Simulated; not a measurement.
# triplet BeH2 at 6 levels

Aim: a comparison of 6 runs (U-wB97M-V/3-21G, UBHLYP/3-21G, UPBE0/3-21G, RPA@PBE/cc-pVDZ, UCCSDT(Q)/3-21G, UCCSD(T)/3-21G) of triplet BeH2. 

The calculation is run with an electronic-structure code.

51 further runs of the same task are left out: 51 set aside as unsound or not needed.

**1. Starting point**

BeH2 has 3 atoms, charge 0, and is taken as a triplet. As SMILES of the parent species, `[H][Be][H]`. Geometry: a GFN2-xTB relaxation, a rough one for these elements and not checked as a minimum. That shape belongs to the parent species and isn't relaxed for this state.

Bond lengths: Be1–H2 1.279 Å, Be1–H3 1.279 Å. Angles: H2–Be1–H3 179.9°.

**2. The energy at U-wB97M-V/3-21G (run 1)**

Input file run.yaml:

```yaml
crystal:
  periodic: [false, false, false]
  atoms:
    - {symbol: Be, position_ang: [-0.000840, -0.000480, -0.000030]}
    - {symbol: H, position_ang: [-0.018180, -0.022770, 1.279120]}
    - {symbol: H, position_ang: [0.019030, 0.023250, -1.279100]}
basis:
  gaussian:
    orbitals: 3-21G.json
magnetization:
  spin_polarized: true
  initial_magnetization: 2
hamiltonian:
  xc: {name: wB97M-V}
accuracy: high
```

The basis set 3-21G is read from a file made from the Basis Set Exchange's data (not shown).

Launch:

```console
$ dft run run.yaml --threads 1 --pin off --max-ram 2610MiB --events-out events.jsonl --progress --plain --runs-dir runs
```

The program printed:

```text
Warning: RAYON_NUM_THREADS=1 ignored (pool sized by the plan → 1); use --threads N
Functional definition: wB97M-V
  name "wB97M-V"
  parameter omega = 0.3/bohr
  parameter cx = 0.15
  parameter cx01 = 1.007
  parameter cx10 = 0.259
  parameter css00 = 0.443
  parameter css04 = -1.437
  parameter css10 = -4.535
  parameter css20 = -3.390
  parameter css43 = 4.278
  parameter cos00 = 1.000
  parameter cos10 = 1.358
  parameter cos20 = 2.924
  parameter cos21 = -8.812
  parameter cos60 = -1.390
  parameter cos61 = 9.142
  parameter b = 6.0
  parameter c = 0.01
  gx(w, u) = 1 - cx + cx01*u + cx10*w
  gss(w, u) = css00 + css04*u^4 + css10*w + css20*w^2 + css43*w^4*u^3
  gos(w, u) = cos00 + cos10*w + (cos20 + cos21*u)*w^2 + (cos60 + cos61*u)*w^6
  exchange = spin_sum(e_x_unif_sr(omega)*gx(b97_w, b97_u_x)) + cx*exact_x_sr(omega) + exact_x_lr(omega)
  correlation = spin_sum(e_c_pw_mod_same_spin*gss(b97_w, b97_u_same))
      + integral(e_c_pw_mod_opposite_spin*gos(b97_w_opposite, b97_u_opposite)) + vv10(b, c)
242 factors; integrals over basis functions are off by at most 4.0e-9 eV
129 factors; integrals over basis functions are off by at most 1.5e-9 eV
mean field evaluation 1: about -422.8911 eV, gradient 4.6e0 eV
mean field evaluation 2: about -423.1781 eV, gradient 1.0e0 eV
mean field evaluation 4: about -423.1918 eV, gradient 1.6e-1 eV
mean field evaluation 8: about -423.1923 eV, gradient 1.2e-3 eV
mean field evaluation 16: about -423.1923 eV, gradient 3.0e-7 eV
mean field evaluation 32: about -423.1923 eV, gradient 1.1e-7 eV
mean field -423.19232288 eV, -15.5520310158 hartree, gradient 1.6e-8 eV, S^2 2.007720; 1 other end points of the search recorded, 0 dependent functions left out
reference -423.19232598 eV, -15.5520311297 hartree; 4, 2 occupied and 9, 11 virtual orbitals, 242 factors
Total energy: -423.19232598 eV, -15.5520311297 hartree
```

Wall time 26 s (1 thread of Arm Neoverse V1, shared host); peak memory 0.26 GiB.

**3. A single-point energy at UBHLYP/3-21G (run 2)**

run.yaml, as its differences from that of step 2:

```diff
@@ -9,2 +9,3 @@
     orbitals: 3-21G.json
+accuracy: high
 magnetization:
@@ -13,3 +14,2 @@
 hamiltonian:
-  xc: {name: wB97M-V}
-accuracy: high
+  xc: {name: BHLYP}
```

The basis set 3-21G is read from a file made from the Basis Set Exchange's data (not shown).

Launch:

```console
$ dft run run.yaml --threads 1 --pin off --max-ram 2610MiB --events-out events.jsonl --progress --plain --runs-dir runs
```

The program printed:

```text
Warning: RAYON_NUM_THREADS=1 ignored (pool sized by the plan → 1); use --threads N
Functional definition: BHLYP
  name "BHLYP"
  parameter a = 0.5
  exchange = (1 - a)*b88_x + a*exact_x
  correlation = lyp_c
242 factors; integrals over basis functions are off by at most 4.0e-9 eV
mean field evaluation 1: about -423.5351 eV, gradient 3.7e0 eV
mean field evaluation 2: about -423.7126 eV, gradient 6.7e-1 eV
mean field evaluation 4: about -423.7145 eV, gradient 1.6e-1 eV
mean field evaluation 8: about -423.7150 eV, gradient 6.3e-4 eV
mean field evaluation 16: about -423.7150 eV, gradient 3.5e-7 eV
mean field evaluation 32: about -423.7269 eV, gradient 4.4e-2 eV
mean field -423.71502545 eV, -15.5712399811 hartree, gradient 1.0e-8 eV, S^2 2.011964; 4 other end points of the search recorded, 0 dependent functions left out
reference -423.71504505 eV, -15.5712407014 hartree; 4, 2 occupied and 9, 11 virtual orbitals, 242 factors
Total energy: -423.71504505 eV, -15.5712407014 hartree
```

Run time: 3.9 s. Hardware: 1 thread of Arm Neoverse V1, shared host.

Runs 3 to 5 aren't shown in full; the table further down has their settings and results.

**4. A single-point energy at UCCSD(T)/3-21G (run 6)**

Input file job.yaml:

```yaml
crystal:
  periodic: [false, false, false]
  atoms:
    - symbol: Be
      position_ang: [-0.000840, -0.000480, -0.000030]
    - symbol: H
      position_ang: [-0.018180, -0.022770, 1.279120]
    - symbol: H
      position_ang: [0.019030, 0.023250, -1.279100]
basis:
  gaussian:
    orbitals: 3-21G.json
magnetization:
  spin_polarized: true
  initial_magnetization: 2
correlation:
  method: ccsd_t
  frozen_orbitals: {Be: 0, H: 0}
accuracy: high
scf:
  omitted_lower_state_checks: [cluster_reference, increment]
```

The basis set 3-21G is read from a file made from the Basis Set Exchange's data (not shown).

Launch:

```console
$ dft run job.yaml --threads 1 --pin off --max-ram 2610MiB --events-out events.jsonl --progress --plain --runs-dir runs
```

The program printed, cut to the lines that bear on the results:

```text
Warning: RAYON_NUM_THREADS=1 ignored (pool sized by the plan → 1); use --threads N
Functional definition: HF
  name "HF"
[...]
242 factors; integrals over basis functions are off by at most 4.0e-9 eV
[...]
mean field -420.17890943 eV, -15.4412901141 hartree, gradient 7.0e-8 eV, S^2 2.005722; 16 other end points of the search recorded, 0 dependent functions left out
reference -420.17890943 eV, -15.4412901141 hartree; 4, 2 occupied and 9, 11 virtual orbitals, 242 factors
second order -0.52994965 eV of doubles, -0.00000000 eV of singles
cycle   1  -0.68849865 eV  change   -1.6e-1 eV  update   4.6e-2
[...]
cycle  30  -1.03344935 eV  change   3.7e-10 eV  update  3.0e-10
perturbative correction -0.03176052 eV, -0.0011671774 hartree
Total energy: -421.24411930 eV, -15.4804358547 hartree
Checks for a lower state left out: cluster_reference, increment
```

It took 0.45 s on 1 thread of Arm Neoverse V1, shared host.

**5. The series**

| run | level | frozen core orbitals | energy (Eh) | ⟨S²⟩ | wall time |
| --- | --- | --- | --- | --- | --- |
| 1 | U-wB97M-V/3-21G | – | -15.552031 | 2.008 | 26 s |
| 2 | UBHLYP/3-21G | – | -15.571241 | 2.012 | 3.9 s |
| 3 | UPBE0/3-21G | – | -15.552737 | 2.004 | 1.3 s |
| 4 | RPA@PBE/cc-pVDZ | 0 | -15.682103 | 2.002 | 14 s |
| 5 | UCCSDT(Q)/3-21G | 0 | -15.480667 | 2.006 | 1.4 s |
| 6 | UCCSD(T)/3-21G | 0 | -15.480436 | 2.006 | 0.45 s |

**6. Results**

| quantity | value |
| --- | --- |
| run 6: total energy | -15.48044 Eh |
| run 6: correlation energy | -39.1 mEh |
| run 6: (T) correction | -1.17 mEh |
| run 6: ⟨S²⟩ of the reference determinant | 2.006 |
| run 6: T1 diagnostic | 0.161 |

What this shows: Totals of different functionals can't be ranked against each other. All runs together took 46 s, the longest 26 s.
